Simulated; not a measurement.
# K: structure types compared

2 trial structures of K are relaxed, then compared.

Method: DFT PBEsol, scalar-relativistic, plane waves, PAW.

**1. The system as given**

It takes space group P3_121 (No. 152, trigonal). The conventional cell has a = 6.200 Å, b = 6.200 Å, c = 7.034 Å, α = 90.00°, β = 90.00°, γ = 120.00°. Around K (site symmetry 2) lie 2 K at 3.37 Å.

Structure file:

```
K
1.0
     6.20022    0.00000    0.00000
    -3.10011    5.36955    0.00000
     0.00000    0.00000    7.03435
K
3
Direct
  0.22540 0.00000 0.33333
  0.00000 0.22540 0.66667
  0.77460 0.77460 0.00000
```

This is candidate A: trigonal selenium type (P3_121, No. 152).

**2. Quick check of gap, pressure and forces (candidate A)**

File input.yaml:

```yaml
crystal:
  lattice:
    - [6.200217158, 0.0, 0.0]
    - [-3.1001085791, 5.3695455679, 0.0]
    - [0.0, 0.0, 7.0343539173]
  atoms:
    - { symbol: K, position: [0.2254, 0.0, 0.3333333333] }
    - { symbol: K, position: [0.0, 0.2254, 0.6666666667] }
    - { symbol: K, position: [0.7746, 0.7746, 0.0] }
basis:
  ecutwfc: 420
kpoints:
  mp_grid: { grid: [3, 3, 4] }
hamiltonian:
  xc: pbesol
scf:
  occupations: { method: gaussian, width: 0.1 }
  lower_state_search: "off"
output:
  forces: true
  stress: true
  eigenvalues: true
```

Output, shortened:

```text
Warning: RAYON_NUM_THREADS=1 ignored (pool sized by the plan → 1); use --threads N
[...]
Pseudopotentials: kind: paw
Pseudopotential: K, paw, valence charge 9, recommended cutoff 420 eV (normal), K.paw
Functional definition: PBEsol
[...]
Crystal: 3 atoms, lattice volume = 234.190 Å³
Basis set: ecut = 420 eV, 4589 PW (Γ), exchange–correlation on 90×90×96 points (8 copies of the dense FFT grid, shifted against one another)
Bands: 18, of which v1, the nominal top of the filled ones, is band 14 counted from 1 (13 counted from 0)
Symmetry: 6 space group operations
Space group: P3121 (ITA 152), of the structure as read, at distance tolerance 6.2e-5 Å
k-points: 10 of 36 (time reversal used)
[...]
Free energy (F): -4547.083899 eV
[...]
E sigma→0 (E₀):  -4547.080024 eV
Entropy (-TS):   -0.007750 eV (-2.583 meV/atom)
Fermi energy:    1.628067 eV
[...]
--- Forces (eV/Å), atoms counted from 1 ---
  atom   1  K      0.72032308     0.00000000     0.00000000
  atom   2  K     -0.36016154     0.62381808     0.00000000
  atom   3  K     -0.36016154    -0.62381808     0.00000000
[...]
--- Stress (GPa, compression-positive) ---
        0.165965       0.000000       0.000000
        0.000000       0.165965       0.000000
        0.000000       0.000000       0.809114
  P = ⅓ Tr σ = 0.3803 GPa (3.803 kbar)
--- Band table (eV; the first three rows and the last of 10) ---
  k-point 0: bands = ["-31.0050", "-30.9468", "-30.9468", "-14.7411", "-14.7411", "-14.6516", "-14.4724", "-14.4724", "-14.4520", "-14.3772", "-14.3772", "-14.3581", "-0.5501", "2.3762", "2.3762", "3.8374", "3.8374", "3.9195"]
[...]
```

It took 4.8 s on 1 thread of an Arm CPU, shared host; peak memory 0.34 GiB.

From the probe: pressure 0.4 GPa, largest force 0.72 eV/Å, gap on this mesh none (metal). With stress or forces this large, a rough relaxation on a coarse mesh goes ahead of the careful one.

**3. Rough relaxation on the coarse mesh (candidate A)**

input.yaml, as its differences from that of step 2:

```diff
@@ -22 +22,6 @@
   eigenvalues: true
+relax:
+  adjacent_minimum: "off"
+  f_tol: 0.04
+  max_steps: 70
+  cell: { stress_tol: 0.4 }
```

Output:

```text
Warning: RAYON_NUM_THREADS=1 ignored (pool sized by the plan → 1); use --threads N
Engine: dft, aarch64-unknown-linux-gnu
Pseudopotentials: kind: paw
Pseudopotential: K, paw, valence charge 9, recommended cutoff 420 eV (normal), K.paw
Functional definition: PBEsol
  exchange = pbesol_x
  correlation = pbesol_c
Crystal: 3 atoms, lattice volume = 234.190 Å³
Basis set: ecut = 420 eV, 4589 PW (Γ), exchange–correlation on 90×90×96 points (8 copies of the dense FFT grid, shifted against one another)
Bands: 18, of which v1, the nominal top of the filled ones, is band 14 counted from 1 (13 counted from 0)
Symmetry: 6 space group operations
Space group: P3121 (ITA 152), of the structure as read, at distance tolerance 6.2e-5 Å
k-points: 10 of 36 (time reversal used)
Non-local potential: K, projectors of the file, l = 0: 3, l = 1: 2, l = 2: 2
PAW form: soft (Blöchl's): semilocal exchange-correlation on the pseudo side does not see the compensation charge
PAW frozen core: K, regenerated for the run's functional, and the local potential with it (the file was generated under x = pbe(κ = 0.804, μ = 0.2195149727645171), c = pbe(β = 0.06672455060314922))
PAW one-centre angular grid: K, 110 points (default); XC on 64 Gauss nodes
Initial density: superposition of atomic densities (neutral atoms: chi_scale 0, normalization atom), corrected by the library's trained network
Initial wavefunctions: pseudopotential atomic-orbital guess
Functional: x = pbesol(κ = 0.804, μ = 0.12345679012345678), c = pbesol(β = 0.046)
SCF iter   1: F=—  HF=-4547.088170 eV  |F-HF|=—  |Δ(HF+E_count)|=         —  Δρ=1.81e-3  dr2=1.55e-2  ethr=1.77e-3  ⟨swp⟩=6.8  Hψ=1016  notcnv=0
preconditioner: auto → Resta (q_TF=auto, 1.903 Å⁻¹)  ε∞=4.9  [insulator: Δε(μ)=0.255 eV  Ē_g=2.121 eV  σ=0.100 eV  W_gap=0.86  n_scr=22 (ndim 8)  ℏωp=4.2 eV  f_vac=0.000  D(μ)=1.47/eV (n_scr^D=2)  ε∞_Penn≈4.9]
SCF iter   2: F=—  HF=-4547.085026 eV  |F-HF|=—  |Δ(HF+E_count)|=   3.14e-3  Δρ=8.54e-4  dr2=5.16e-3  ethr=5.73e-5  ⟨swp⟩=2.1  Hψ=359  notcnv=0
SCF iter   3: F=—  HF=-4547.083906 eV  |F-HF|=—  |Δ(HF+E_count)|=   1.12e-3  Δρ=2.37e-4  dr2=5.95e-4  ethr=1.91e-5  ⟨swp⟩=2.6  Hψ=262  notcnv=0
SCF iter   4: F=—  HF=-4547.083813 eV  |F-HF|=—  |Δ(HF+E_count)|=   9.36e-5  Δρ=7.03e-5  dr2=1.87e-5  ethr=2.20e-6  ⟨swp⟩=2.9  Hψ=291  notcnv=0
SCF iter   5: F=—  HF=-4547.083899 eV  |F-HF|=—  |Δ(HF+E_count)|=   8.65e-5  Δρ=2.25e-5  dr2=1.57e-6  ethr=6.91e-8  ⟨swp⟩=2.0  Hψ=269  notcnv=0
SCF iter   6: F=-4547.083899 eV  HF=-4547.083899 eV  |F-HF|=1.35e-8  |Δ(HF+E_count)|=   5.35e-8  Δρ=4.48e-6  dr2=9.65e-8  ethr=3.70e-10  ⟨swp⟩=5.6  Hψ=904  notcnv=0
SCF 1 converged in 6 iterations: F = -4547.083899 eV  dr2 = 9.65e-8
relax step   1: F+E_penalty+E_count = -4547.08389915 eV  Δ(F+E_penalty+E_count) = +0.000e0 eV  max|allowed force component| = 7.203e-1 eV/Å  Δτ_max = 0.0000 Å  P = +0.380 GPa  Ω = 234.190 Å³  (6 SCF iters, dr2 threshold 1.00e-7 eV, accepted)
Crystal: 3 atoms, lattice volume = 214.279 Å³
Basis set: ecut = 420 eV, 4145 PW (Γ), exchange–correlation on 90×90×96 points (8 copies of the dense FFT grid, shifted against one another)
Initial density: handed on by an earlier stage of this run
Initial wavefunctions: those handed on with the density
iter 1 solved again at ethr=1.10e-5 eV; its pass at ethr=3.10e-3 eV (dr2=2.97e-3 eV) is discarded
SCF iter   1: F=—  HF=-4547.380067 eV  |F-HF|=—  |Δ(HF+E_count)|=         —  Δρ=1.12e-3  dr2=2.98e-3  ethr=1.10e-5  ⟨swp⟩=2.5  Hψ=1380  notcnv=0
preconditioner: auto → Resta (q_TF=auto, 1.932 Å⁻¹)  ε∞=4.9  [insulator: Δε(μ)=0.254 eV  Ē_g=2.216 eV  σ=0.100 eV  W_gap=0.86  n_scr=22 (ndim 8)  ℏωp=4.4 eV  f_vac=0.000  D(μ)=1.45/eV (n_scr^D=2)  ε∞_Penn≈4.9]
SCF iter   2: F=—  HF=-4547.379543 eV  |F-HF|=—  |Δ(HF+E_count)|=   5.24e-4  Δρ=5.14e-4  dr2=7.77e-4  ethr=1.10e-5  ⟨swp⟩=2.2  Hψ=287  notcnv=0
SCF iter   3: F=—  HF=-4547.379546 eV  |F-HF|=—  |Δ(HF+E_count)|=   3.08e-6  Δρ=1.16e-4  dr2=9.18e-5  ethr=2.88e-6  ⟨swp⟩=2.0  Hψ=286  notcnv=0
SCF iter   4: F=—  HF=-4547.379658 eV  |F-HF|=—  |Δ(HF+E_count)|=   1.12e-4  Δρ=3.31e-5  dr2=3.45e-6  ethr=3.40e-7  ⟨swp⟩=2.6  Hψ=289  notcnv=0
SCF iter   5: F=-4547.379659 eV  HF=-4547.379659 eV  |F-HF|=2.29e-8  |Δ(HF+E_count)|=   7.75e-7  Δρ=6.57e-6  dr2=1.41e-7  ethr=1.11e-9  ⟨swp⟩=4.0  Hψ=779  notcnv=0
SCF 2 converged in 5 iterations: F = -4547.379659 eV  dr2 = 1.41e-7
relax step   2: F+E_penalty+E_count = -4547.37965904 eV  Δ(F+E_penalty+E_count) = -2.958e-1 eV  max|allowed force component| = 5.189e-1 eV/Å  Δτ_max = 0.1863 Å  P = +0.434 GPa  Ω = 214.279 Å³  energy of the carried Pulay correction = +2.786e-5 eV  (5 SCF iters, dr2 threshold 3.00e-7 eV, accepted)
Crystal: 3 atoms, lattice volume = 207.519 Å³
Basis set: ecut = 420 eV, 4055 PW (Γ), exchange–correlation on 90×90×96 points (8 copies of the dense FFT grid, shifted against one another)
iter 1 solved again at ethr=9.26e-6 eV; its pass at ethr=3.10e-3 eV (dr2=2.50e-3 eV) is discarded
SCF iter   1: F=—  HF=-4547.588093 eV  |F-HF|=—  |Δ(HF+E_count)|=         —  Δρ=9.85e-4  dr2=2.56e-3  ethr=9.26e-6  ⟨swp⟩=2.9  Hψ=1347  notcnv=0
preconditioner: auto → Resta (q_TF=auto, 1.942 Å⁻¹)  ε∞=4.9  [insulator: Δε(μ)=0.289 eV  Ē_g=2.265 eV  σ=0.100 eV  W_gap=0.87  n_scr=22 (ndim 8)  ℏωp=4.5 eV  f_vac=0.000  D(μ)=1.39/eV (n_scr^D=2)  ε∞_Penn≈4.9]
SCF iter   2: F=—  HF=-4547.587819 eV  |F-HF|=—  |Δ(HF+E_count)|=   2.74e-4  Δρ=4.88e-4  dr2=7.98e-4  ethr=9.26e-6  ⟨swp⟩=2.0  Hψ=280  notcnv=0
SCF iter   3: F=—  HF=-4547.587874 eV  |F-HF|=—  |Δ(HF+E_count)|=   5.45e-5  Δρ=1.06e-4  dr2=7.90e-5  ethr=2.96e-6  ⟨swp⟩=2.2  Hψ=288  notcnv=0
SCF iter   4: F=—  HF=-4547.587981 eV  |F-HF|=—  |Δ(HF+E_count)|=   1.07e-4  Δρ=3.03e-5  dr2=2.34e-6  ethr=2.93e-7  ⟨swp⟩=2.2  Hψ=271  notcnv=0
SCF iter   5: F=-4547.587981 eV  HF=-4547.587981 eV  |F-HF|=1.02e-8  |Δ(HF+E_count)|=   6.36e-7  Δρ=7.02e-6  dr2=1.59e-7  ethr=1.11e-9  ⟨swp⟩=6.3  Hψ=818  notcnv=0
SCF 3 converged in 5 iterations: F = -4547.587981 eV  dr2 = 1.59e-7
relax step   3: F+E_penalty+E_count = -4547.58798135 eV  Δ(F+E_penalty+E_count) = -2.083e-1 eV  max|allowed force component| = 2.885e-1 eV/Å  Δτ_max = 0.1930 Å  P = +0.399 GPa  Ω = 207.519 Å³  energy of the carried Pulay correction = +3.789e-5 eV  (5 SCF iters, dr2 threshold 3.00e-7 eV, accepted)
[... from here on, the SCF cycles and remarks between the steps are left out ...]
relax step   4: F+E_penalty+E_count = -4547.73303487 eV  Δ(F+E_penalty+E_count) = -1.451e-1 eV  max|allowed force component| = 9.647e-2 eV/Å  Δτ_max = 0.1863 Å  P = +0.282 GPa  Ω = 208.933 Å³  energy of the carried Pulay correction = +3.577e-5 eV  (5 SCF iters, dr2 threshold 3.00e-7 eV, accepted)
relax step   5: F+E_penalty+E_count = -4547.82590671 eV  Δ(F+E_penalty+E_count) = -9.287e-2 eV  max|allowed force component| = 3.260e-2 eV/Å  Δτ_max = 0.1427 Å  P = +0.105 GPa  Ω = 216.476 Å³  energy of the carried Pulay correction = +2.466e-5 eV  (5 SCF iters, dr2 threshold 3.00e-7 eV, accepted)
relax step   6: F+E_penalty+E_count = -4547.88428708 eV  Δ(F+E_penalty+E_count) = -5.838e-2 eV  max|allowed force component| = 8.086e-2 eV/Å  Δτ_max = 0.0667 Å  P = +0.014 GPa  Ω = 220.326 Å³  energy of the carried Pulay correction = +1.914e-5 eV  (5 SCF iters, dr2 threshold 3.00e-7 eV, accepted)
relax step   7: F+E_penalty+E_count = -4547.94178128 eV  Δ(F+E_penalty+E_count) = -5.749e-2 eV  max|allowed force component| = 3.959e-2 eV/Å  Δτ_max = 0.0567 Å  P = -0.030 GPa  Ω = 219.696 Å³  energy of the carried Pulay correction = +2.004e-5 eV  (5 SCF iters, dr2 threshold 3.00e-7 eV, accepted)
relax step   8: F+E_penalty+E_count = -4547.99074304 eV  Δ(F+E_penalty+E_count) = -4.896e-2 eV  max|allowed force component| = 1.512e-4 eV/Å  Δτ_max = 0.0488 Å  P = -0.021 GPa  Ω = 215.862 Å³  energy of the carried Pulay correction = +2.555e-5 eV  (6 SCF iters, accepted)
relax step   9: F+E_penalty+E_count = -4548.02694628 eV  Δ(F+E_penalty+E_count) = -3.620e-2 eV  max|allowed force component| = 1.179e-2 eV/Å  Δτ_max = 0.0128 Å  P = +0.025 GPa  Ω = 210.437 Å³  energy of the carried Pulay correction = +3.352e-5 eV  (4 SCF iters, dr2 threshold 3.00e-7 eV, accepted)
relax step  10: F+E_penalty+E_count = -4548.05586419 eV  Δ(F+E_penalty+E_count) = -2.892e-2 eV  max|allowed force component| = 1.177e-3 eV/Å  Δτ_max = 0.0140 Å  P = +0.074 GPa  Ω = 204.553 Å³  energy of the carried Pulay correction = +4.239e-5 eV  (6 SCF iters, accepted)
Basis set: ecut = 420 eV, 4023 PW (Γ), exchange–correlation on 100×100×60 points (8 copies of the dense FFT grid, shifted against one another)
Initial wavefunctions: pseudopotential atomic-orbital guess (no wavefunctions were taken with the density)
iter 1 solved again at ethr=2.21e-7 eV; its pass at ethr=3.10e-3 eV (dr2=5.98e-5 eV) is discarded
SCF iter   1: F=—  HF=-4548.067972 eV  |F-HF|=—  |Δ(HF+E_count)|=         —  Δρ=4.24e-4  dr2=6.85e-5  ethr=2.21e-7  ⟨swp⟩=3.0  Hψ=1484  notcnv=0
preconditioner: auto → Resta (q_TF=auto, 1.947 Å⁻¹)  ε∞=5.1  [insulator: Δε(μ)=0.211 eV  Ē_g=2.233 eV  σ=0.100 eV  W_gap=0.55  n_scr=26 (ndim 8)  ℏωp=4.5 eV  f_vac=0.000  D(μ)=3.77/eV (n_scr^D=26)  ε∞_Penn≈5.1]
SCF iter   2: F=—  HF=-4548.067993 eV  |F-HF|=—  |Δ(HF+E_count)|=   2.17e-5  Δρ=2.09e-4  dr2=1.42e-5  ethr=2.21e-7  ⟨swp⟩=2.0  Hψ=300  notcnv=0
SCF iter   3: F=—  HF=-4548.068007 eV  |F-HF|=—  |Δ(HF+E_count)|=   1.32e-5  Δρ=2.07e-5  dr2=1.94e-7  ethr=5.28e-8  ⟨swp⟩=3.0  Hψ=316  notcnv=0
SCF iter   4: F=—  HF=-4548.067959 eV  |F-HF|=—  |Δ(HF+E_count)|=   4.75e-5  Δρ=9.63e-7  dr2=1.52e-9  ethr=7.11e-12  ⟨swp⟩=3.4  Hψ=825  notcnv=0
SCF iter   5: F=-4548.067959 eV  HF=-4548.067959 eV  |F-HF|=6.18e-11  |Δ(HF+E_count)|=  9.13e-10  Δρ=1.89e-7  dr2=1.69e-10  ethr=5.63e-12  ⟨swp⟩=1.8  Hψ=577  notcnv=0
SCF 11 converged in 5 iterations: F = -4548.067959 eV  dr2 = 1.69e-10
relax step  11: F+E_penalty+E_count = -4548.06795905 eV  Δ(F+E_penalty+E_count) = -1.209e-2 eV  max|allowed force component| = 1.181e-3 eV/Å  Δτ_max = 0.0000 Å  P = +0.173 GPa  Ω = 204.553 Å³  stress off target by 2.48e-1 GPa  SCF on the basis re-selected at this cell (its energy is not comparable with the rows above)  (5 SCF iters)
basis re-selected at this cell: Δ(F+E_penalty+E_count) = -1.209e-2 eV, ΔP = +0.099 GPa vs the last step (what re-selecting the basis moved, of the pressure what is left beyond the Pulay correction that the steps carried, after the strain that the cell walked since its last selection, with what the two solves' SCF thresholds leave and, on support functions, any second-order correction that the steps lacked; it is no measure of the basis error at this ecutwfc). The dense FFT grid was sized anew with the basis: this SCF ran on 50×50×30 points, the steps before it on 45×45×48, so part of this shift can come from that change (see relax.cell in the input reference). This SCF's stress stands 2.48e-1 GPa from its target on what of the cell is left free (relax.cell.stress_tol is 4.00e-1 GPa) and its largest allowed force component is 1.18e-3 eV/Å (relax.f_tol is 4.00e-2 eV/Å): within both
SCF converged after 5 iterations
Free energy (F): -4548.067959 eV
Harris-Foulkes:  -4548.067959 eV  (|F-HF|=6.18e-11)
Internal energy: -4548.049101 eV  (E = F + TS)
E sigma→0 (E₀):  -4548.058530 eV
Entropy (-TS):   -0.018858 eV (-6.286 meV/atom)
Fermi energy:    2.012997 eV
--- Per-component energies (eV) ---
  E_band       = -418.329449
  E_kinetic    = 756.234249
  E_local      = -2212.979113  (includes V_loc(G=0)·N_el)
  E_nonlocal   = 41.534800
  E_hartree    = 785.257314
  E_xc         = -396.164703
  E_vxc        = -485.341342  (∫ρ·V_xc dr)
  E_paw        = -2285.473144  (= ΣΔE_a)
  E_vpaw       = -88.292577  (= ΣTr[D̂ρ^β])
  E_aug_tail   = -0.000010  (compensation charges beyond the density's cutoff)
  E_ewald      = -1236.782150
  E_core_change = 0.323655  (= ΣΔE_core)
  E_smearing   = -0.018858  (= −TS)
  E_closure    = -0.000000  (closes the sum)
  Σ components = -4548.067959   (vs F -4548.067959, Δ=0.00e0)
--- Forces (eV/Å), atoms counted from 1 ---
  atom   1  K     -0.00118115    -0.00000000    -0.00000000
  atom   2  K      0.00059057    -0.00102290     0.00000000
  atom   3  K      0.00059057     0.00102290     0.00000000
  max |Σ_I F_I| component: 2.17e-19 eV/Å
--- Stress (GPa, compression-positive) ---
        0.248022       0.000000      -0.000000
        0.000000       0.248022      -0.000000
       -0.000000      -0.000000       0.024223
  P = ⅓ Tr σ = 0.1734 GPa (1.734 kbar)
--- Band table (eV; the first three rows and the last of 10) ---
  k-point 0: bands = ["-29.9216", "-29.9155", "-29.9155", "-13.4868", "-13.4866", "-13.4866", "-13.4864", "-13.4368", "-13.4368", "-13.4281", "-13.4281", "-13.4271", "-0.2395", "3.1891", "3.1896", "3.1896", "3.1901", "3.6280"]
  k-point 1: bands = ["-29.9191", "-29.9152", "-29.9128", "-13.4886", "-13.4886", "-13.4770", "-13.4699", "-13.4690", "-13.4690", "-13.4685", "-13.4315", "-13.4315", "0.3267", "3.3864", "3.3864", "3.4750", "3.4750", "3.6180"]
  k-point 2: bands = ["-29.9154", "-29.9154", "-29.9108", "-13.5119", "-13.5119", "-13.5049", "-13.4859", "-13.4859", "-13.4455", "-13.4454", "-13.4454", "-13.4454", "1.8632", "1.8632", "3.6638", "3.6638", "4.3192", "4.3201"]
  k-point 9: bands = ["-29.9139", "-29.9139", "-29.9139", "-13.5185", "-13.5184", "-13.5184", "-13.4671", "-13.4671", "-13.4671", "-13.4421", "-13.4421", "-13.4421", "2.8623", "2.8629", "2.8629", "2.9580", "2.9586", "2.9586"]
--- Relaxed structure (10 steps of the walk, 10 accepted, 1 SCFs on fresh bases) ---
  F+E_penalty+E_count = -4548.06795905 eV   max|allowed force component| = 1.181e-3 eV/Å   (the final SCF, on the basis selected at the relaxed cell)
  cell:  # Å, volume = 204.5527 Å³
    - [7.363523478343176, 6.856728691749161e-11, 3.05120739579714e-33]
    - [-3.68176173923097, 6.376998393574061, 3.116113100073886e-33]
    - [3.4616969292586994e-33, 6.080864447163433e-33, 4.3561534238884665]
  atoms:
    - { symbol: K, position: [0.3335400366908489, 1.458938170941289e-17, 0.33333333333333337] }
    - { symbol: K, position: [-6.3126352262191594e-34, 0.3335400366908489, 0.6666666666666667] }
    - { symbol: K, position: [0.6664599633091511, 0.6664599633091512, 3.878679956432788e-35] }
```

Run time: 49 s. Hardware: 1 thread of an Arm CPU, shared host; peak memory 0.37 GiB.

Step by step:

| step | energy from step 1 (eV/cell) | largest force component (eV/Å) | pressure (GPa) | volume (Å³) |
| --- | --- | --- | --- | --- |
| 1 | 0.0000 | 0.7203 | 0.38 | 234.19 |
| 2 | -0.2958 | 0.5189 | 0.43 | 214.28 |
| 3 | -0.5041 | 0.2885 | 0.40 | 207.52 |
| 4 | -0.6491 | 0.0965 | 0.28 | 208.93 |
| 5 | -0.7420 | 0.0326 | 0.10 | 216.48 |
| 6 | -0.8004 | 0.0809 | 0.01 | 220.33 |
| 7 | -0.8579 | 0.0396 | -0.03 | 219.70 |
| 8 | -0.9068 | 0.0002 | -0.02 | 215.86 |
| 9 | -0.9430 | 0.0118 | 0.02 | 210.44 |
| 10 | -0.9720 | 0.0012 | 0.07 | 204.55 |
| 11 | -0.9841 | 0.0012 | 0.17 | 204.55 |

Step 1 is the start. Step 11 repeats the geometry before it on a plane-wave basis chosen anew for that cell, so its energy need not be comparable with the rows above.

|  | before | after | change |
| --- | --- | --- | --- |
| a (Å) | 6.200 | 7.364 | +18.8 % |
| b (Å) | 6.200 | 7.364 | +18.8 % |
| c (Å) | 7.034 | 4.356 | -38.1 % |
| volume (Å³/atom) | 78.06 | 68.18 | -12.7 % |
| shortest distance (Å) | 3.370 | 4.356 | +29.3 % |
| space group (0.01 Å) | P3_121 | R-3m | changed |

The run keeps the 6 symmetry operations of the start, so it could not have lowered the symmetry.

(Part 1 of 3 ends here.)
